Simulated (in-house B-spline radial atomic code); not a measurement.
**Rg¹⁰⁺: excited configurations**

Aim: the energies of several excited configurations of Rg¹⁰⁺ above a reference configuration, each from its own self-consistent run.

Program: in-house B-spline radial atomic code version 1. Level of theory: scalar-relativistic (spin-free one-electron X2C) BLYP, spin-polarised, spherical fractional occupations, Fermi nucleus, basis-set limit. These are calculated values, not measurements, unless marked.

## (1) What is computed

| Quantity | Value |
| --- | --- |
| element | roentgenium (Z = 111) |
| charge | +10 |
| electrons | 101 |
| configuration | [Rn] 5f14 6d1 |
| Hamiltonian | scalar-relativistic (X2C) |
| nucleus | Fermi, rms radius 6.052 fm |

The outer shells:

[Rn] 5f14 6d1
```
[Rn] core
5f [↑↓][↑↓][↑↓][↑↓][↑↓][↑↓][↑↓]
6d [↑ ][  ][  ][  ][  ]
```

Where spins are not typed, each open shell is filled with up spins first.

The configuration is taken from the isoelectronic series, and need not be the lowest at this charge.

The run's settings:

```ini
Z = 111
electrons = 101.0
configuration = [Rn] 5f14 6d1
hamiltonian = x2c
method = b88,lyp
spin_polarised = True
nucleus = fermi
rms_radius = 6.0522139476378785
mass_number = 282
atomic_mass = 282.169343
speed_of_light = 137.035999084
```

From the earlier run of the reference: total energy -45869.455521 hartree. Levels, eight at most:

| orbital | occupation | energy (eV) | <r> (bohr) |
| --- | --- | --- | --- |
| 5d down | 5 | -404.99 | 0.6021 |
| 6s up | 1 | -272.21 | 0.9366 |
| 6s down | 1 | -271.72 | 0.9351 |
| 5f up | 7 | -211.96 | 0.7192 |
| 5f down | 7 | -211.74 | 0.7181 |
| 6p up | 3 | -200.87 | 1.122 |
| 6p down | 3 | -200.02 | 1.120 |
| 6d up | 1 | -138.52 | 1.394 |

## (2) 1s2 2s2 2p6 3s2 3p6 3d10 4s2 4p6 4d10 4f7,6 5s2 5p6 5d10 5f14 6s2 6p6 6d0,1 7d0,1

In configurations, two counts after a shell (as in p1,2) give the electrons with spin up and with spin down.

Settings: those of step 1 with these lines changed.

```diff
@@ -2,3 +2,3 @@
 electrons = 101.0
-configuration = [Rn] 5f14 6d1
+configuration = 1s2 2s2 2p6 3s2 3p6 3d10 4s2 4p6 4d10 4f7,6 5s2 5p6 5d10 5f14 6s2 6p6 6d0,1 7d0,1
 hamiltonian = x2c
```

From the run's result record (rounded, not every field):

```text
{
  "status": "converged",
  "iterations": 10,
  "energy [hartree]": {"total": -45831.3094524, "kinetic": 64816.5666352, "nuclear": -125766.000571, "coulomb": 15818.2531562, "xc": -700.128673009},
  "orbitals [hartree, bohr; first row names the columns]": [
    ["name", "occ", "eps", "<r>"],
    ["1s up", 1.0, -6854.4946, 0.0089288],
    ["1s down", 1.0, -6854.4945, 0.0089288],
    ["2s up", 1.0, -1393.5638, 0.040641],
    ["2s down", 1.0, -1393.5651, 0.040641],
    ["2p up", 3.0, -1073.8655, 0.040822],
    ["2p down", 3.0, -1073.8662, 0.040821],
    ["3s up", 1.0, -378.00579, 0.10841],
    ["3s down", 1.0, -377.95445, 0.1084],
    ["3p up", 3.0, -292.3563, 0.11679],
    ["3p down", 3.0, -292.29671, 0.11678],
    ["3d up", 5.0, -232.27576, 0.10932],
    ["3d down", 5.0, -232.22823, 0.1093],
    ["4s up", 1.0, -112.32689, 0.23249],
    ["4s down", 1.0, -112.24369, 0.23251],
    ["4p up", 3.0, -84.329217, 0.2579],
    ["4p down", 3.0, -84.254134, 0.25795],
    ["4d up", 5.0, -61.792338, 0.26849],
    ["4d down", 5.0, -61.720922, 0.26857],
    ["4f up", 7.0, -41.941277, 0.25482],
    ["4f down", 6.0, -41.857891, 0.25495],
    ["5s up", 1.0, -33.293843, 0.45888],
    ["5s down", 1.0, -33.27459, 0.45907],
    ["5p up", 3.0, -23.842262, 0.52443],
    ["5p down", 3.0, -23.831246, 0.52465],
    ["5d up", 5.0, -15.677951, 0.59456],
    ["5d down", 5.0, -15.671618, 0.59501],
    ["5f up", 7.0, -8.4687425, 0.69823],
    ["5f down", 7.0, -8.4692559, 0.69991],
    ["6s up", 1.0, -10.490834, 0.9213],
    ["6s down", 1.0, -10.508886, 0.92314],
    ["6p up", 3.0, -7.7640459, 1.0976],
    ["6p down", 3.0, -7.7963862, 1.0992],
    ["6d down", 1.0, -5.4055082, 1.3521],
    ["7d down", 1.0, -2.9646266, 2.4833]
  ],
  "sum_r [bohr^k]": {"-1": 1231.016, "1": 42.43615, "2": 35.69048},
  "energy_minus_base [hartree]": 38.1460685
}
```

It took 0.14 s on 1 thread, shared host.

energy_minus_base is the energy less that of the reference run.

## (3) Configuration 1s2 2s2 2p6 3s2 3p6 3d10 4s2 4p6 4d10 4f6,7 5s2 5p6 5d10 5f14 6s2 6p6 6d1,0 7f1,0

The run's settings:

```ini
Z = 111
electrons = 101.0
configuration = 1s2 2s2 2p6 3s2 3p6 3d10 4s2 4p6 4d10 4f6,7 5s2 5p6 5d10 5f14 6s2 6p6 6d1,0 7f1,0
hamiltonian = x2c
method = b88,lyp
spin_polarised = True
nucleus = fermi
rms_radius = 6.0522139476378785
mass_number = 282
atomic_mass = 282.169343
speed_of_light = 137.035999084
```

Main fields:

```text
{
  "status": "converged",
  "iterations": 10,
  "energy [hartree]": {"total": -45830.4975054, "kinetic": 64815.714577, "nuclear": -125756.53544, "coulomb": 15810.381809, "xc": -700.058451251},
  "orbitals [hartree, bohr; first row names the columns]": [
    ["name", "occ", "eps", "<r>"],
    ["1s up", 1.0, -6854.5801, 0.0089288],
    ["1s down", 1.0, -6854.5803, 0.0089288],
    ["2s up", 1.0, -1393.6493, 0.04064],
    ["2s down", 1.0, -1393.6488, 0.040641],
    ["2p up", 3.0, -1073.9504, 0.040821],
    ["2p down", 3.0, -1073.9505, 0.040822],
    ["3s up", 1.0, -378.0339, 0.1084],
    ["3s down", 1.0, -378.08493, 0.10841],
    ["3p up", 3.0, -292.376, 0.11678],
    ["3p down", 3.0, -292.43524, 0.11679],
    ["3d up", 5.0, -232.30767, 0.1093],
    ["3d down", 5.0, -232.35524, 0.10932],
    ["4s up", 1.0, -112.32193, 0.23251],
    ["4s down", 1.0, -112.40549, 0.23249],
    ["4p up", 3.0, -84.332345, 0.25795],
    ["4p down", 3.0, -84.40776, 0.2579],
    ["4d up", 5.0, -61.799093, 0.26857],
    ["4d down", 5.0, -61.870906, 0.26849],
    ["4f up", 6.0, -41.935769, 0.25495],
    ["4f down", 7.0, -42.019297, 0.25482],
    ["5s up", 1.0, -33.351988, 0.45907],
    ["5s down", 1.0, -33.371495, 0.45888],
    ["5p up", 3.0, -23.908644, 0.52464],
    ["5p down", 3.0, -23.919818, 0.52443],
    ["5d up", 5.0, -15.748756, 0.59496],
    ["5d down", 5.0, -15.755466, 0.59454],
    ["5f up", 7.0, -8.5454447, 0.69972],
    ["5f down", 7.0, -8.5456427, 0.69804],
    ["6s up", 1.0, -10.582746, 0.92296],
    ["6s down", 1.0, -10.566313, 0.92089],
    ["6p up", 3.0, -7.8685124, 1.0983],
    ["6p down", 3.0, -7.835792, 1.0967],
    ["6d up", 1.0, -5.4705314, 1.345],
    ["7f up", 1.0, -2.1949247, 3.1427]
  ],
  "sum_r [bohr^k]": {"-1": 1230.931, "1": 43.07943, "2": 39.81912},
  "energy_minus_base [hartree]": 38.9580155
}
```

Run time: 0.13 s. Hardware: 1 thread, shared host.

## (4) Run with 1s2 2s2 2p6 3s2 3p6 3d10 4s2 4p6 4d10 4f14 5s2 5p6 5d5,4 5f14 6s2 6p6 6d0,1 7s0,1

The run's settings:

```ini
Z = 111
electrons = 101.0
configuration = 1s2 2s2 2p6 3s2 3p6 3d10 4s2 4p6 4d10 4f14 5s2 5p6 5d5,4 5f14 6s2 6p6 6d0,1 7s0,1
hamiltonian = x2c
method = b88,lyp
spin_polarised = True
nucleus = fermi
rms_radius = 6.0522139476378785
mass_number = 282
atomic_mass = 282.169343
speed_of_light = 137.035999084
```

Main fields:

```text
{
  "status": "converged",
  "iterations": 9,
  "energy [hartree]": {"total": -45858.9334827, "kinetic": 64840.4403835, "nuclear": -125896.262217, "coulomb": 15898.7003821, "xc": -701.812031318},
  "orbitals [hartree, bohr; first row names the columns]": [
    ["name", "occ", "eps", "<r>"],
    ["1s up", 1.0, -6853.3186, 0.0089288],
    ["1s down", 1.0, -6853.3216, 0.0089288],
    ["2s up", 1.0, -1392.3181, 0.040639],
    ["2s down", 1.0, -1392.3089, 0.040639],
    ["2p up", 3.0, -1072.6199, 0.040819],
    ["2p down", 3.0, -1072.611, 0.040819],
    ["3s up", 1.0, -376.57699, 0.10841],
    ["3s down", 1.0, -376.57251, 0.10841],
    ["3p up", 3.0, -290.92884, 0.1168],
    ["3p down", 3.0, -290.92415, 0.11679],
    ["3d up", 5.0, -230.85845, 0.10932],
    ["3d down", 5.0, -230.85057, 0.10932],
    ["4s up", 1.0, -111.18138, 0.23293],
    ["4s down", 1.0, -111.17226, 0.23293],
    ["4p up", 3.0, -83.287786, 0.25864],
    ["4p down", 3.0, -83.280406, 0.25864],
    ["4d up", 5.0, -60.793117, 0.26963],
    ["4d down", 5.0, -60.784609, 0.26963],
    ["4f up", 7.0, -40.850099, 0.25655],
    ["4f down", 7.0, -40.84137, 0.25653],
    ["5s up", 1.0, -32.872413, 0.46128],
    ["5s down", 1.0, -32.841685, 0.46116],
    ["5p up", 3.0, -23.517372, 0.52746],
    ["5p down", 3.0, -23.481334, 0.5275],
    ["5d up", 5.0, -15.413648, 0.5988],
    ["5d down", 4.0, -15.380223, 0.59929],
    ["5f up", 7.0, -8.2493064, 0.70627],
    ["5f down", 7.0, -8.2281791, 0.70877],
    ["6s up", 1.0, -10.329451, 0.92457],
    ["6s down", 1.0, -10.340018, 0.92736],
    ["6p up", 3.0, -7.6147621, 1.1019],
    ["6p down", 3.0, -7.648196, 1.1067],
    ["6d down", 1.0, -5.2863771, 1.3667],
    ["7s down", 1.0, -4.6784825, 1.7668]
  ],
  "sum_r [bohr^k]": {"-1": 1232.194, "1": 41.65555, "2": 32.41281},
  "energy_minus_base [hartree]": 10.5220382
}
```

Run time: 0.12 s. Hardware: 1 thread, shared host.

## (5) Configuration 1s2 2s2 2p6 3s2 3p6 3d10 4s2 4p6 4d10 4f14 5s2 5p6 5d5,4 5f14 6s2 6p6 6d1,0 7p0,1

The run's settings:

```ini
Z = 111
electrons = 101.0
configuration = 1s2 2s2 2p6 3s2 3p6 3d10 4s2 4p6 4d10 4f14 5s2 5p6 5d5,4 5f14 6s2 6p6 6d1,0 7p0,1
hamiltonian = x2c
method = b88,lyp
spin_polarised = True
nucleus = fermi
rms_radius = 6.0522139476378785
mass_number = 282
atomic_mass = 282.169343
speed_of_light = 137.035999084
```

Main fields:

```text
{
  "status": "converged",
  "iterations": 10,
  "energy [hartree]": {"total": -45858.0199716, "kinetic": 64837.5580348, "nuclear": -125885.593695, "coulomb": 15891.7052024, "xc": -701.689514038},
  "orbitals [hartree, bohr; first row names the columns]": [
    ["name", "occ", "eps", "<r>"],
    ["1s up", 1.0, -6853.3962, 0.0089288],
    ["1s down", 1.0, -6853.3973, 0.0089288],
    ["2s up", 1.0, -1392.3925, 0.040639],
    ["2s down", 1.0, -1392.3777, 0.040639],
    ["2p up", 3.0, -1072.693, 0.040819],
    ["2p down", 3.0, -1072.6796, 0.040819],
    ["3s up", 1.0, -376.64912, 0.10841],
    ["3s down", 1.0, -376.6424, 0.10841],
    ["3p up", 3.0, -291.00075, 0.1168],
    ["3p down", 3.0, -290.99391, 0.11679],
    ["3d up", 5.0, -230.93114, 0.10932],
    ["3d down", 5.0, -230.91952, 0.10932],
    ["4s up", 1.0, -111.25442, 0.23293],
    ["4s down", 1.0, -111.24092, 0.23293],
    ["4p up", 3.0, -83.360489, 0.25864],
    ["4p down", 3.0, -83.349107, 0.25864],
    ["4d up", 5.0, -60.866121, 0.26963],
    ["4d down", 5.0, -60.85286, 0.26962],
    ["4f up", 7.0, -40.923028, 0.25656],
    ["4f down", 7.0, -40.909752, 0.25653],
    ["5s up", 1.0, -32.94707, 0.46126],
    ["5s down", 1.0, -32.906728, 0.46116],
    ["5p up", 3.0, -23.591262, 0.52744],
    ["5p down", 3.0, -23.546168, 0.52747],
    ["5d up", 5.0, -15.487168, 0.59886],
    ["5d down", 4.0, -15.444036, 0.59911],
    ["5f up", 7.0, -8.3252153, 0.70697],
    ["5f down", 7.0, -8.2872141, 0.70745],
    ["6s up", 1.0, -10.41337, 0.92569],
    ["6s down", 1.0, -10.386316, 0.92533],
    ["6p up", 3.0, -7.707905, 1.1026],
    ["6p down", 3.0, -7.6771093, 1.103],
    ["6d up", 1.0, -5.3237444, 1.3567],
    ["7p down", 1.0, -3.8005228, 2.076]
  ],
  "sum_r [bohr^k]": {"-1": 1232.087, "1": 41.93977, "2": 33.66203},
  "energy_minus_base [hartree]": 11.4355493
}
```

Wall time 0.14 s (1 thread, shared host).

## (6) The excitation energies

| net move | configuration | 2|M_S|+1 | energy above the reference (eV) | largest <r> (bohr) |
| --- | --- | --- | --- | --- |
| 5d → 7s, spins typed | 1s2 2s2 2p6 3s2 3p6 3d10 4s2 4p6 4d10 4f14 5s2 5p6 5d5,4 5f14 6s2 6p6 6d0,1 7s0,1 | 2 | 286.32 | 1.77 |
| 5d → 7p, spins typed | 1s2 2s2 2p6 3s2 3p6 3d10 4s2 4p6 4d10 4f14 5s2 5p6 5d5,4 5f14 6s2 6p6 6d1,0 7p0,1 | 2 | 311.18 | 2.08 |
| 4f → 7d, spins typed | 1s2 2s2 2p6 3s2 3p6 3d10 4s2 4p6 4d10 4f7,6 5s2 5p6 5d10 5f14 6s2 6p6 6d0,1 7d0,1 | 2 | 1038.01 | 2.48 |
| 4f → 7f, spins typed | 1s2 2s2 2p6 3s2 3p6 3d10 4s2 4p6 4d10 4f6,7 5s2 5p6 5d10 5f14 6s2 6p6 6d1,0 7f1,0 | 2 | 1060.10 | 3.14 |

What this shows: At the bottom stands 5d → 7s, spins typed (286.32 eV), at the top 4f → 7f, spins typed (1060.10 eV). 4 of them lie more than 60 % above minus the reference's highest level (138.52 eV), in the range where a state can decay by emitting an electron. These are spherical averages at the typed spins, not spectroscopic levels.
